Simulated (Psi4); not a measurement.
**M05/def2-SVPD (density fitting, core potential) run of [C6H12HgNO4]− (SMILES CC(=O)[O][Hg-]([O]C(C)=O)[N](C)C)**

What is the electrostatic solvation energy at fixed shape (C-PCM, acetonitrile) of [C6H12HgNO4]− at M05/def2-SVPD (density fitting, core potential)? Input form: a Python script.

Program for the calculation: Psi4 1.11.

2 further runs of the same task are left out: 1 that didn't finish, 1 set aside as unsound or not needed.

## 1. Starting point

[C6H12HgNO4]− has 24 atoms, charge -1, and is taken as a singlet. SMILES: `CC(=O)[O][Hg-]([O]C(C)=O)[N](C)C`. Geometry: a GFN2-xTB relaxation, a rough one for these elements and not checked as a minimum. This is one conformer, not always the lowest.

Some bond lengths: O2–C3 1.245 Å, C3–C4 1.533 Å, C3–O5 1.247 Å, O9–C10 1.247 Å, C10–C11 1.533 Å, C10–O12 1.246 Å, Hg1–N16 2.100 Å, N16–C17 1.452 Å, N16–C18 1.450 Å, C4–H6 1.086 Å, C4–H7 1.088 Å, C4–H8 1.087 Å, C11–H13 1.086 Å, C11–H14 1.088 Å, C11–H15 1.087 Å, C17–H19 1.105 Å. Some angles: O2–C3–C4 117.8°, O2–C3–O5 124.6°, C4–C3–O5 117.6°, O9–C10–C11 117.5°, O9–C10–O12 124.6°, C11–C10–O12 117.9°, Hg1–N16–C17 112.3°, Hg1–N16–C18 113.1°, C17–N16–C18 108.7°, C3–C4–H6 109.9°.

## 2. Energy and one-electron properties at M05/def2-SVPD (density fitting, core potential)

calc.py

```python
import psi4

psi4.set_memory(3300000000)
psi4.set_num_threads(1)
psi4.core.set_output_file('output.dat', False)

m = psi4.geometry("""
-1 1
Hg    -0.62600957    -0.11463079    -0.55550389
O     -4.61686548     0.22361129     1.76547663
C     -5.80147810    -0.44011721    -0.15673388
C     -8.69168193    -0.53029495     0.00304246
O     -4.80137834    -1.00939721    -2.21385195
H     -9.43990009    -1.69533000    -1.51200767
H     -9.40887079     1.38688890    -0.19192059
H     -9.25986588    -1.26666452     1.83369575
O      2.20878748    -3.40403926    -2.11161777
C      3.06933097    -3.75273152     0.05417845
C      5.28040502    -5.60458753     0.33138237
O      2.27564599    -2.68647245     1.99713816
H      5.57223542    -6.05672341     2.31213661
H      6.97135085    -4.71807922    -0.43167014
H      4.88734198    -7.30740085    -0.74727330
N      1.19060305     3.39753860    -0.89850808
C      0.96311782     4.91542331     1.37558834
C      3.84391081     3.17889729    -1.54876284
H      2.03909008     4.14282769     2.98896091
H     -1.01865687     5.07338552     1.91697598
H      1.69846694     6.82523723     0.99350461
H      4.05850811     2.03232486    -3.24590698
H      4.60983570     5.07597445    -1.93086546
H      4.99611462     2.33434089    -0.02738213
units bohr
symmetry c1
""")

psi4.set_options({
    'basis': 'def2-SVPD',
    'reference': 'rks',
    'scf_type': 'df',
})

energy_value, wavefunction = psi4.energy("m05", molecule=m, return_wfn=True)
psi4.oeprop(wavefunction, "DIPOLE", "MAYER_INDICES", title="M05")
print('E =', round(energy_value, 9))
```

Launch:

```
$ python calc.py
```

output.dat:

```text
=> Loading Basis Set <=

    Name: DEF2-SVPD
    Role: ORBITAL
    Keyword: BASIS

    !!!  WARNING: ECP capability is in beta. Please check occupations closely.  !!!

         ---------------------------------------------------------
                                   SCF
                              RKS Reference
                        1 Threads,   3147 MiB Core
         ---------------------------------------------------------

  ==> Geometry <==

    Molecular point group: c1
    Full point group: C1

    Geometry (in Bohr), charge = -1, multiplicity = 1:

       Center              X                  Y                   Z               Mass
    ------------   -----------------  -----------------  -----------------  -----------------
         HG          -0.079471278877     0.177887301522    -0.195379618878   201.970643400000
         O           -4.070327188877     0.516129381522     2.125600901122    15.994914619570
         C           -5.254939808877    -0.147599118478     0.203390391122    12.000000000000
         C           -8.145143638877    -0.237776858478     0.363166731122    12.000000000000
         O           -4.254840048877    -0.716879118478    -1.853727678878    15.994914619570
         H           -8.893361798877    -1.402811908478    -1.151883398878     1.007825032230
[... 16 lines of this table left out ...]
         H            5.156373991123     5.368492541522    -1.570741188878     1.007825032230
         H            5.542652911123     2.626858981522     0.332742141122     1.007825032230

  Running in c1 symmetry.

  Rotational constants: A =      0.03076  B =      0.01620  C =      0.01227 [cm^-1]
  Rotational constants: A =    922.24374  B =    485.60131  C =    367.72754 [MHz]
  Nuclear repulsion =  900.497835041808798

  Charge       = -1
  Multiplicity = 1
  Electrons    = 108
  Nalpha       = 54
  Nbeta        = 54

  ==> Algorithm <==

  SCF Algorithm Type is DF.
  DIIS enabled.
  MOM disabled.
  Fractional occupation disabled.
  Guess Type is SAD.
  Energy threshold   = 1.00e-06
  Density threshold  = 1.00e-06
  Integral threshold = 1.00e-12

  ==> Primary Basis <==

  Basis Set: DEF2-SVPD
    Blend: DEF2-SVPD
    Number of shells: 153
    Number of basis functions: 363
    Number of Cartesian functions: 390
    Spherical Harmonics?: true
    Max angular momentum: 3

  Core potential: DEF2-SVPD
    Number of shells: 4
    Number of ECP primitives: 10
    Number of ECP core electrons: 60
    Max angular momentum: 3

  ==> DFT Potential <==

   => LibXC <=

    Version 7.1.2

   => Composite Functional: M05 <=

    Deriv               =              1
    GGA                 =           TRUE
    Meta                =           TRUE

    Exchange Hybrid     =           TRUE
    MP2 Hybrid          =          FALSE

   => Exchange Functionals <=

    1.0000   XC_HYB_MGGA_X_M05

   => Exact (HF) Exchange <=

    0.2800               HF

   => Correlation Functionals <=

    1.0000    XC_MGGA_C_M05

   => LibXC Density Thresholds  <==

    XC_MGGA_C_M05:  1.00E-15
    XC_HYB_MGGA_X_M05:  1.00E-15

   => Molecular Quadrature <=

    Radial Scheme          =       TREUTLER
    Pruning Scheme         =           NONE
    Nuclear Scheme         =       TREUTLER

    Blocking Scheme        =         OCTREE
    BS radius alpha        =              1
    Pruning alpha          =              1
    Radial Points          =             75
    Spherical Points       =            302
    Total Points           =         507056
    Total Blocks           =           3695
    Max Points             =            256
    Max Functions          =            323
    Weights Tolerance      =       1.00E-15

   => Loading Basis Set <=

    Name: (DEF2-SVPD AUX)
    Role: JKFIT
    Keyword: DF_BASIS_SCF

  ==> Integral Setup <==

  DFHelper Memory: AOs need 1.200 GiB; user supplied 1.200 GiB.
  SCF_SUBTYPE=INCORE selected. In-core MEM_DF algorithm will be used.
  Using in-core AOs.

  ==> MemDFJK: Density-Fitted J/K Matrices <==

    J tasked:                   Yes
    K tasked:                   Yes
    wK tasked:                   No
    Memory [MiB]:              1228
    Algorithm:                 Core
    Schwarz Cutoff:           1E-12
    Mask sparsity (%):       9.9143
    Fitting Condition:        1E-10

   => Auxiliary Basis Set <=

  Basis Set: (DEF2-SVPD AUX)
    Blend: DEF2-UNIVERSAL-JKFIT
    Number of shells: 398
    Number of basis functions: 1298
    Number of Cartesian functions: 1604
    Spherical Harmonics?: true
    Max angular momentum: 6

  Cached 12.5% of DFT collocation blocks in 1.104 [GiB].

  Minimum eigenvalue in the overlap matrix is 6.6189751224E-05.
  Reciprocal condition number of the overlap matrix is 6.1404589036E-06.
    Using symmetric orthogonalization.

  ==> Pre-Iterations <==

  SCF Guess: Superposition of Atomic Densities via on-the-fly atomic UHF (no occupation information).

   -------------------------
    Irrep   Nso     Nmo
   -------------------------
     A        363     363
   -------------------------
    Total     363     363
   -------------------------

  ==> Iterations <==

                           Total Energy        Delta E     RMS |[F,P]|

   @DF-RKS iter SAD:  -742.40209482980390   -7.42402e+02   0.00000e+00
   @DF-RKS iter   1:  -743.28709058093818   -8.84996e-01   3.91445e-03 ADIIS/DIIS
   @DF-RKS iter   2:  -740.48477614072669    2.80231e+00   6.89357e-03 ADIIS/DIIS
   @DF-RKS iter   3:  -744.00474240867379   -3.51997e+00   2.04985e-03 ADIIS/DIIS
   @DF-RKS iter   4:  -744.26526056524290   -2.60518e-01   3.41800e-04 ADIIS/DIIS
   @DF-RKS iter   5:  -744.26908088580433   -3.82032e-03   2.81738e-04 ADIIS/DIIS
   @DF-RKS iter   6:  -744.27343052430774   -4.34964e-03   7.82790e-05 DIIS
   @DF-RKS iter   7:  -744.27367123077590   -2.40706e-04   4.37473e-05 DIIS
   @DF-RKS iter   8:  -744.27376245385415   -9.12231e-05   1.25499e-05 DIIS
   @DF-RKS iter   9:  -744.27377031215008   -7.85830e-06   3.06039e-06 DIIS
   @DF-RKS iter  10:  -744.27377084448381   -5.32334e-07   7.94064e-07 DIIS
  Energy and wave function converged.

  ==> Post-Iterations <==

   Electrons on quadrature grid:
      Ntotal   =  107.9999249697 ; deviation = -7.503e-05

    Orbital Energies [Eh]
    ---------------------

    Doubly Occupied:

       1A    -19.024535     2A    -19.020169     3A    -19.016019
       4A    -19.014517     5A    -14.195913     6A    -10.195989
       7A    -10.190299     8A    -10.100419     9A    -10.096416
      10A    -10.095795    11A    -10.095445    12A     -4.274654
      13A     -2.433357    14A     -2.432670    15A     -2.430361
      16A     -0.946338    17A     -0.939722    18A     -0.847764
[... 10 lines of this table left out ...]
      49A     -0.163874    50A     -0.151015    51A     -0.146510
      52A     -0.131137    53A     -0.127491    54A     -0.063947

    Virtual:

      55A      0.103580    56A      0.131593    57A      0.139156
      58A      0.148476    59A      0.161790    60A      0.165340
      61A      0.172807    62A      0.184616    63A      0.187596
      64A      0.195472    65A      0.198118    66A      0.205097
      67A      0.207010    68A      0.216825    69A      0.219416
      70A      0.221597    71A      0.230937    72A      0.235764
[... 95 lines of this table left out ...]
     358A      3.824530   359A      3.836355   360A      3.973676
     361A      3.995883   362A     33.779597   363A    121.998393

    Final Occupation by Irrep:
              A
    DOCC [    54 ]
    NA   [    54 ]
    NB   [    54 ]

  @DF-RKS Final Energy:  -744.27377084448381

   => Energetics <=

    Nuclear Repulsion Energy =            900.4978350418087985
    One-Electron Energy =               -2884.2671580681635533
    Two-Electron Energy =                1306.9941977757951008
    DFT Exchange-Correlation Energy =     -67.4986455939241665
    Empirical Dispersion Energy =           0.0000000000000000
    VV10 Nonlocal Energy =                  0.0000000000000000
    Total Energy =                       -744.2737708444839200

Computation Completed

Properties will be evaluated at   0.000000,   0.000000,   0.000000 [a0]

Properties computed using the SCF density matrix

 Multipole Moments:

 ------------------------------------------------------------------------------------
     Multipole            Electronic (a.u.)      Nuclear  (a.u.)        Total (a.u.)
 ------------------------------------------------------------------------------------

 L = 1.  Multiply by 2.5417464519 to convert [e a0] to [Debye]
 Dipole X            :        -12.5955775           12.5104219           -0.0851556
 Dipole Y            :          9.7890265           -9.7944730           -0.0054465
 Dipole Z            :        -18.9624959           18.9412402           -0.0212557
 Magnitude           :                                                    0.0879372

 ------------------------------------------------------------------------------------

	total time  =        192 seconds =       3.20 minutes

Properties will be evaluated at   0.000000,   0.000000,   0.000000 [a0]

Properties computed using the M05 density matrix

 Multipole Moments:

 ------------------------------------------------------------------------------------
     Multipole            Electronic (a.u.)      Nuclear  (a.u.)        Total (a.u.)
 ------------------------------------------------------------------------------------

 L = 1.  Multiply by 2.5417464519 to convert [e a0] to [Debye]
 Dipole X            :        -12.5955775           12.5104219           -0.0851556
 Dipole Y            :          9.7890265           -9.7944730           -0.0054465
 Dipole Z            :        -18.9624959           18.9412402           -0.0212557
 Magnitude           :                                                    0.0879372

 ------------------------------------------------------------------------------------

  Mayer Bond Indices:

  Irrep: 1 Size: 24 x 24

                 1                   2                   3                   4                   5

    1     0.00000000000000     0.16954177014159    -0.01613699811282     0.00544719189871     0.14985956142129
    2     0.16954177014159     0.00000000000000     1.31531429315099     0.04108734280268     0.02222466208162
    3    -0.01613699811282     1.31531429315099     0.00000000000000     1.24080878226709     1.29645494820628
    4     0.00544719189871     0.04108734280268     1.24080878226709     0.00000000000000     0.02359362701022
    5     0.14985956142129     0.02222466208162     1.29645494820628     0.02359362701022     0.00000000000000
    6     0.00173286683847     0.00220025121608     0.21206891871063     0.85384205052800    -0.00881596730933
[... 16 lines of this table left out ...]
   23     0.00091718676301     0.00540284416170     0.00041009169818     0.00054988007415     0.00499629498561
   24     0.01833351349819     0.00039310167572    -0.00041027323100     0.00013534057716    -0.00112335199996

                 6                   7                   8                   9                  10

    1     0.00173286683847    -0.00341208115726    -0.00144786351976     0.18463493130717     0.00093921900863
    2     0.00220025121608    -0.00949641933784     0.00128500153572     0.00287431570994    -0.00031037984623
    3     0.21206891871063     0.17874589859972     0.17938640312802    -0.00014476620899    -0.00023938531947
    4     0.85384205052800     0.83609120605496     0.83328747082876    -0.00013736151734     0.00111186602394
    5    -0.00881596730933    -0.00546391430617     0.00147588497757     0.00126458175991    -0.00301512445436
    6     0.00000000000000     0.05598584065077     0.04349671163300    -0.00021039879718     0.00012284220432
[... 16 lines of this table left out ...]
   23    -0.00036229631143     0.00007687200660    -0.00003010530002    -0.00009513249649    -0.00008205629312
   24    -0.00001590508822    -0.00004427505939    -0.00006319470033    -0.00117844872525     0.00734906441643

                11                  12                  13                  14                  15

    1     0.01503410181613     0.20704199849577     0.00010454736799    -0.00428652652119     0.00031837040821
    2     0.00089844967795    -0.00129819090437    -0.00002053848484    -0.00015600762747     0.00080326716188
    3     0.00028930292132    -0.00386244613228     0.00022768912304     0.00008609181044    -0.00036112882135
    4     0.00084527665327    -0.00004190141982    -0.00002070012195    -0.00001540484253     0.00005765554344
    5     0.00204506393149     0.00521972635228     0.00018709348636     0.00021816984030     0.00015744265509
    6    -0.00002038406023     0.00014852407643     0.00000039142069    -0.00001630640187    -0.00000281213231
[... 16 lines of this table left out ...]
   23     0.00038164541646    -0.00003037127678     0.00091705066054    -0.00099605207639     0.00017813155728
   24    -0.00086018380203    -0.00093111367878    -0.00105339363791     0.00099687810405    -0.00025580384715

                16                  17                  18                  19                  20

    1     0.73300831971822     0.01284089174702     0.02376870883836     0.01428720269113    -0.01870401619578
    2     0.00137111135374     0.00308980638409     0.00269475129214    -0.00067311417019     0.02528630902562
    3    -0.01993139374402    -0.00195251743908     0.00009443265836    -0.00092294630877     0.00518941976348
    4     0.00349047446300     0.00040553271783     0.00042833290051     0.00040683337253    -0.00065478182442
    5    -0.01879975681158    -0.00319450468739     0.00476476390544    -0.00002059643475    -0.00231917153617
    6     0.00045129831799    -0.00022095242591    -0.00010580437525    -0.00010209355687     0.00085946732814
[... 16 lines of this table left out ...]
   23     0.08891815974262     0.04787690999897     0.88835181817958    -0.00268757587297    -0.01563521727146
   24     0.09674039900914     0.05666511002513     0.87411555466115     0.01122340793667    -0.02329925578207

                21                  22                  23                  24

    1     0.01450688408973     0.01944167870746     0.00091718676301     0.01833351349819
    2    -0.00058969899224    -0.00257966574931     0.00540284416170     0.00039310167572
    3    -0.00127078478551     0.00294328322788     0.00041009169818    -0.00041027323100
    4     0.00058743769670    -0.00008164009988     0.00054988007415     0.00013534057716
    5     0.00185335717947    -0.00367315552724     0.00499629498561    -0.00112335199996
    6    -0.00034105450252     0.00001312393566    -0.00036229631143    -0.00001590508822
[... 16 lines of this table left out ...]
   23     0.01355199777910    -0.05127093234684     0.00000000000000    -0.00972512620427
   24    -0.00307779505325     0.03536459204095    -0.00972512620427     0.00000000000000

  Atomic Valences:

 #  #
 Irrep: 1
      1:    1.527771459250250
      2:    1.579343262258949
      3:    4.386786915162142
      4:    3.841224511586999
      5:    1.467889634725963
      6:    1.160708311899037
      7:    1.116121382456638
      8:    1.121900733437342
      9:    1.506890401177285
     10:    4.417238115959012
     11:    3.821570899744028
     12:    1.561813590414771
     13:    1.154599826272100
     14:    1.103879002832525
     15:    1.119954326805585
     16:    3.342258366513444
     17:    3.909438902754852
     18:    3.946450684109353
     19:    1.125789322981218
     20:    1.104617041796858
     21:    0.967600945808712
     22:    1.070189879109492
     23:    0.971614017574028
     24:    1.059278841134960
```

The script printed:

```text
E = -744.273770844
```

Run time: 3.2 min. Hardware: 1 thread of Intel Xeon Platinum 8488C (Sapphire Rapids), shared host; peak memory 2.8 GiB.

(Part 1 of 2 ends here.)
